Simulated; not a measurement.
A first try at a single point from an input written key by key of C3H4BFO, SMILES C=C1OB1CF, using the program's Python interface.

Script `deck_c3h4bfo.py`:
```python
"""Run C3H4BFO from an input written out key by key."""

import dft as az
import numpy as np

DECK = """
crystal:
  periodic: [false, false, false]
  atoms:
    - { symbol: C, position_ang: [-0.3342, -2.1909, 0.1097] }
    - { symbol: C, position_ang: [0.3808, -1.073, 0.1707] }
    - { symbol: O, position_ang: [1.6361, -0.4728, 0.4017] }
    - { symbol: B, position_ang: [0.6172, 0.4143, 0.0639] }
    - { symbol: C, position_ang: [-0.0641, 1.8428, -0.1665] }
    - { symbol: F, position_ang: [-1.1183, 1.7935, -1.0429] }
    - { symbol: H, position_ang: [-1.4029, -2.0467, -0.1518] }
    - { symbol: H, position_ang: [0.0761, -3.1063, 0.2846] }
    - { symbol: H, position_ang: [-0.4266, 2.2628, 0.8633] }
    - { symbol: H, position_ang: [0.719, 2.5251, -0.5298] }
basis:
  gaussian: { orbitals: def2-SVP }
hamiltonian:
  xc: pbe
output:
  forces: true
"""


def main() -> None:
    session = az.Session.from_yaml(DECK)
    summary = session.plan(threads=1).execute().report()

    print("reference energy %16.6f eV" % summary["reference_energy_ev"])
    print("total energy     %16.6f eV" % summary["free_energy_ev"])
    print("occupied orbitals outside the frozen core (up, down):", summary["n_occupied"], " frozen:", summary["n_frozen"], " virtual:", summary["n_virtual"])
    symbols = ["C", "C", "O", "B", "C", "F", "H", "H", "H", "H"]
    field = summary["mean_field"]
    print("<S^2> =", round(abs(field["state"]["spin_squared"]), 4), " all-electron relativity setting:", field["relativity"])
    print("passes:", field["passes"])
    if "symmetry" in field:
        print("occupied orbitals by irrep:", field["symmetry"]["occupied"])

    forces = np.array(summary["forces_ev_ang"])
    print("largest force", round(float(np.linalg.norm(forces, axis=1).max()), 4), "eV/A, rms", round(float(np.sqrt((forces ** 2).mean())), 4))
    charges = summary["charge_distribution"]
    print("dipole moment", round(4.803205 * float(np.linalg.norm(charges["dipole_moment_e_ang"])), 3), "D")
    print("Mulliken:", [(s, round(q, 3)) for s, q in zip(symbols, charges["mulliken_charges_e"])])


if __name__ == "__main__":
    main()
```

Output of `python deck_c3h4bfo.py`:
```text
Traceback (most recent call last):
  File "deck_c3h4bfo.py", line 51, in <module>
    main()
    ~~~~^^
  File "deck_c3h4bfo.py", line 31, in main
    summary = session.plan(threads=1).execute().report()
TypeError: 'dict' object is not callable
```

What is wrong, and how is it mended?

The fault: report is a dict, not a method. The change:

```diff
--- before
+++ after
@@ -30,3 +30,3 @@
     session = az.Session.from_yaml(DECK)
-    summary = session.plan(threads=1).execute().report()
+    summary = session.plan(threads=1).execute().report
```

With that change:

Running `python deck_c3h4bfo.py` prints:
```text
reference energy     -8597.980135 eV
total energy         -8597.980135 eV
occupied orbitals outside the frozen core (up, down): [22, 22]  frozen: 0  virtual: [82, 82]
<S^2> = 0.0  all-electron relativity setting: none
passes: {'evaluations': 18, 'products': 12}
occupied orbitals by irrep: [{'A': 22}, {'A': 22}]
largest force 3.6047 eV/A, rms 1.1691
dipole moment 1.375 D
Mulliken: [('C', -0.084), ('C', 0.243), ('O', -0.128), ('B', -0.183), ('C', 0.193), ('F', -0.223), ('H', 0.059), ('H', 0.008), ('H', 0.068), ('H', 0.047)]
```

What to keep in mind:
- Total energies depend on the basis set; only differences at equal settings carry meaning.
- The geometry is a force-field or estimated start, not a minimum of this method, and the basis set is short of its limit.
- The whole script took 2.7 s on 1 thread of Arm Neoverse V2 (shared host), peak memory 0.18 GiB.

(Lines on the test bed's own set-up are left out of the output.)
